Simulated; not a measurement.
# Si on a two-dimensional sheet of NbTeS of the 1H type: a probe moved over the surface at fixed height, part 2 of 2

Aim: map the energy of Si on a two-dimensional sheet of NbTeS of the 1H type (3 atoms of substrate and one adsorbate in a 1 × 1 cell) over two coordinates, and find its wells, ridges and stiffness.

DFT PBE+D3(BJ), scalar-relativistic, plane waves, PAW. Earlier steps stand in the parts before.

## (9) Point (2/6, 1/6) of the map's two axes

input.yaml reads:

```yaml
crystal:
  lattice:
    - [3.4877320497, 0.0, 0.0]
    - [-1.7438660248, 3.0204645567, 0.0]
    - [0.0, 0.0, 20.3777658882]
  atoms:
    - { symbol: Nb, position: [0.0, 0.0, 0.2926041802] }
    - { symbol: S, position: [0.3333333333, 0.6666666667, 0.3620497914] }
    - { symbol: Te, position: [0.3333333333, 0.6666666667, 0.1962923719] }
    - { symbol: Si, position: [0.6666666667, 0.8333333333, 0.5092690703], spin: 2.0 }
basis:
  ecutwfc: 420
kpoints:
  mp_grid: { grid: [9, 9, 1] }
hamiltonian:
  xc: pbe
  dispersion: d3bj
scf:
  occupations: { method: gaussian, width: 0.1 }
output:
  forces: true
  eigenvalues: true
  populations: true
magnetization:
  spin_polarized: true
efield:
  axis: 3
  dipole_correction: true
  ramp_width: 0.04
```

Launch:

```bash
$ dft run input.yaml --threads 1 --pin off --max-ram 3072MiB --backend cpu --events-out ev --progress --plain --runs-dir out
```

The log of the run, cut to the lines that bear on the results:

```text
[...]
WARN: the starting moments were not kept: the SCF closed with an absolute magnetisation of 1.6e-5 μB, where they sum to 2 μB in size (1 site). That is at most 0.1 of that sum. Measured as dr2_m measures the in/out step, that magnetisation stands 1.5e-11 eV from none, at or under the [...]
SCF converged after 17 iterations
Magnetization: -0.0000 μB (19.5000 up, 19.5000 down)
Absolute magnetization: 0.0000 μB (∫|ρ↑−ρ↓|, with the PAW one-centre terms)
Spin contamination: 0.0000 ħ² per cell (⟨S²⟩ above its minimum at these occupations)
Per-site moments (μB) at R_I (Å): [(-2.5865873373975846e-6, 1.01523596597322), (4.7071496313827073e-7, 1.01523596597322), (-2.3865789123173484e-7, 1.1598978872399666), (-5.992608072818833e-6, 1.305332090222334)]
Free energy (F): -13071.507035 eV
[...]
E sigma→0 (E₀):  -13071.497916 eV
Entropy (-TS):   -0.018238 eV (-4.559 meV/atom)
Fermi energy:    1.482254 eV
Dipole field:    D = 0.033986 V/Å  (p = 0.040319 e·Å, saw-weighted, corrected)
Work function:   Φ+ = 4.2119 eV   Φ− = 4.9045 eV
Levels:          The Fermi level and band energies are counted from a zero that moves with the ramp; work functions are not
[...]
--- Forces (eV/Å), atoms counted from 1 ---
  atom   1  Nb     0.07971836     0.04602542    -0.22234272
  atom   2  S      0.18695492     0.10793847     0.74392824
  atom   3  Te    -0.00581647    -0.00335814     0.17966480
  atom   4  Si    -0.26085575    -0.15060514    -0.70124597
[...]
--- Band table (eV; the first three rows and the last of 50) ---
  k-point 0 ↑: bands = ["-53.4572", "-34.8588", "-34.8584", "-34.7948", "-34.7912", "-34.7799", "-29.5707", "-29.4640", "-29.4546", "-12.0922", "-10.4328", "-6.7740", "-3.7599", "-1.4353", "-1.4253", "-0.8660", "0.6880", "1.0975", "1.1077", "2.7057", "4.2359", "4.2421", "4.9392", [...]
--- Löwdin populations: 4 sites ---
  site symbol       q [e]    m [muB]
     0     Nb     12.8211    -0.0000
     1      S      6.1169     0.0000
     2     Te     15.9198    -0.0000
     3     Si      3.9361    -0.0000
  spilling = 0.005283 (of n_electrons = 39.000000)
```

It took 46 s on 1 thread of Arm Neoverse V2, shared host; peak memory 0.55 GiB.

This gives work function 4.21 eV (top face), 4.90 eV (bottom face); dipole along +c 0.040 e·Å per cell.

## (10) Grid point (1/6, 4/6) of the map's two axes

Edit input.yaml of step 9 so:

```diff
@@ -9,3 +9,3 @@
     - { symbol: Te, position: [0.3333333333, 0.6666666667, 0.1962923719] }
-    - { symbol: Si, position: [0.6666666667, 0.8333333333, 0.5092690703], spin: 2.0 }
+    - { symbol: Si, position: [0.5, 1.3333333333, 0.5092690703], spin: 2.0 }
 basis:
```

Launch:

```bash
$ dft run input.yaml --threads 1 --pin off --max-ram 3072MiB --backend cpu --events-out ev --progress --plain --runs-dir out
```

The log of the run, cut to the lines that bear on the results:

```text
[...]
WARN: the starting moments were not kept: the SCF closed with an absolute magnetisation of 6.3e-5 μB, where they sum to 2 μB in size (1 site). That is at most 0.1 of that sum. Measured as dr2_m measures the in/out step, that magnetisation stands 3.1e-10 eV from none, at or under the [...]
SCF converged after 17 iterations
Magnetization: 0.0000 μB (19.5000 up, 19.5000 down)
Absolute magnetization: 0.0001 μB (∫|ρ↑−ρ↓|, with the PAW one-centre terms)
Spin contamination: 0.0000 ħ² per cell (⟨S²⟩ above its minimum at these occupations)
Per-site moments (μB) at R_I (Å): [(1.7521273614067883e-5, 1.0152359659141936), (2.7169657404378057e-6, 1.0152359659141936), (7.065654971589792e-7, 1.159897887188302), (-1.566392076645159e-5, 1.3906375110880596)]
Free energy (F): -13071.403164 eV
[...]
E sigma→0 (E₀):  -13071.394609 eV
Entropy (-TS):   -0.017110 eV (-4.278 meV/atom)
Fermi energy:    1.423870 eV
Dipole field:    D = 0.029490 V/Å  (p = 0.034986 e·Å, saw-weighted, corrected)
Work function:   Φ+ = 4.3364 eV   Φ− = 4.9374 eV
Levels:          The Fermi level and band energies are counted from a zero that moves with the ramp; work functions are not
[...]
--- Forces (eV/Å), atoms counted from 1 ---
  atom   1  Nb    -0.05680622    -0.02548558    -0.19216168
  atom   2  S      0.13867991    -0.05239637     0.52640330
  atom   3  Te     0.01556821     0.00125656     0.14426032
  atom   4  Si    -0.09744102     0.07662416    -0.47850435
[...]
--- Band table (eV; the first three rows and the last of 82) ---
  k-point 0 ↑: bands = ["-53.5055", "-34.8943", "-34.8941", "-34.8287", "-34.8268", "-34.8145", "-29.6242", "-29.5094", "-29.4967", "-12.0832", "-10.4611", "-6.7879", "-3.7522", "-1.4478", "-1.4354", "-0.8610", "0.6494", "1.0612", "1.0670", "2.6588", "4.1959", "4.2364", "4.9098", [...]
--- Löwdin populations: 4 sites ---
  site symbol       q [e]    m [muB]
     0     Nb     12.8105     0.0000
     1      S      6.1341     0.0000
     2     Te     15.9198     0.0000
     3     Si      3.9297    -0.0000
  spilling = 0.005277 (of n_electrons = 39.000000)
```

It took 72 s on 1 thread of Arm Neoverse V2, shared host; peak memory 0.65 GiB.

From the log: work function 4.34 eV (top face), 4.94 eV (bottom face); dipole along +c 0.035 e·Å per cell.

## (11) Energy over the grid

10 points were computed, 26 more follow by symmetry. Energies in meV, from the lowest computed point:

```csv
"position of Si4 along the second surface vector, from above S2 ↓, position of Si4 along the first surface vector, from above S2 →",0/6,1/6,2/6,3/6,4/6,5/6
5/6,74,187,299,299,187,74
4/6,232,299,329,299,232,195
3/6,314,299,299,314,326,326
2/6,232,187,232,326,376,326
1/6,74,74,195,326,326,195
0/6,0,74,232,314,232,74
```

On the same grid, work function of the top face (eV):

| position of Si4 along the second surface vector, from above S2 ↓, position of Si4 along the first surface vector, from above S2 → | 0/6 | 1/6 | 2/6 | 3/6 | 4/6 | 5/6 |
| --- | --- | --- | --- | --- | --- | --- |
| 5/6 | 4.18 | 4.25 | 4.34 | 4.34 | 4.25 | 4.18 |
| 4/6 | 4.25 | 4.34 | 4.37 | 4.34 | 4.25 | 4.21 |
| 3/6 | 4.31 | 4.34 | 4.34 | 4.31 | 4.27 | 4.27 |
| 2/6 | 4.25 | 4.25 | 4.25 | 4.27 | 4.28 | 4.27 |
| 1/6 | 4.18 | 4.18 | 4.21 | 4.27 | 4.27 | 4.21 |
| 0/6 | 4.16 | 4.18 | 4.25 | 4.31 | 4.25 | 4.18 |

The dipole moment (e·Å) at each point:

```
position of Si4 along the second surface vector, from above S2 ↓, position of Si4 along the first surface vector, from above S2 →    0/6    1/6    2/6    3/6    4/6    5/6
                                                                                                                              5/6  0.042  0.039  0.035  0.035  0.039  0.042
                                                                                                                              4/6  0.039  0.035  0.033  0.035  0.039  0.040
                                                                                                                              3/6  0.036  0.035  0.035  0.036  0.038  0.038
                                                                                                                              2/6  0.039  0.039  0.039  0.038  0.037  0.038
                                                                                                                              1/6  0.042  0.042  0.040  0.038  0.038  0.040
                                                                                                                              0/6  0.043  0.042  0.039  0.036  0.039  0.042
```

Energy (meV) at eleven even steps along the easiest path on the interpolated surface, from (0/6, 0/6) of the map's two axes: 0, 21, 77, 164, 251, 307, 294, 206, 111, 35, 0.

## (12) Summary of results

The summary covers parts 1 to 2.

| quantity | value |
| --- | --- |
| lowest point | the top site over a surface S atom, (0/6, 0/6) of the map's two axes |
| highest computed point | (4/6, 2/6) of the map's two axes, 376 meV above the lowest |
| work function of the top face (eV) | 4.16 at (0/6, 0/6) of the map's two axes to 4.37 at (2/6, 4/6) of the map's two axes; 4.16 at the lowest point |
| dipole moment (e·Å) | 0.033 at (2/6, 4/6) of the map's two axes to 0.043 at (0/6, 0/6) of the map's two axes; 0.043 at the lowest point |
| time for all points | 8 min on 1 thread, shared host |

What this shows: The lowest computed point is at the top site over a surface S atom, (0/6, 0/6) of the map's two axes. The grid shows no other well, apart from its symmetry copies. The highest computed point, a threefold hollow over a second-layer Nb atom, (4/6, 2/6) of the map's two axes, lies 376 meV above the lowest. On the interpolated surface the easiest way out of the lowest well to its copy in the next cell or period passes a barrier of about 310 meV. The host is rigid and the atom is kept to this plane, so wells and barriers of the map are not those of diffusion. The runs treat Te without spin-orbit coupling.
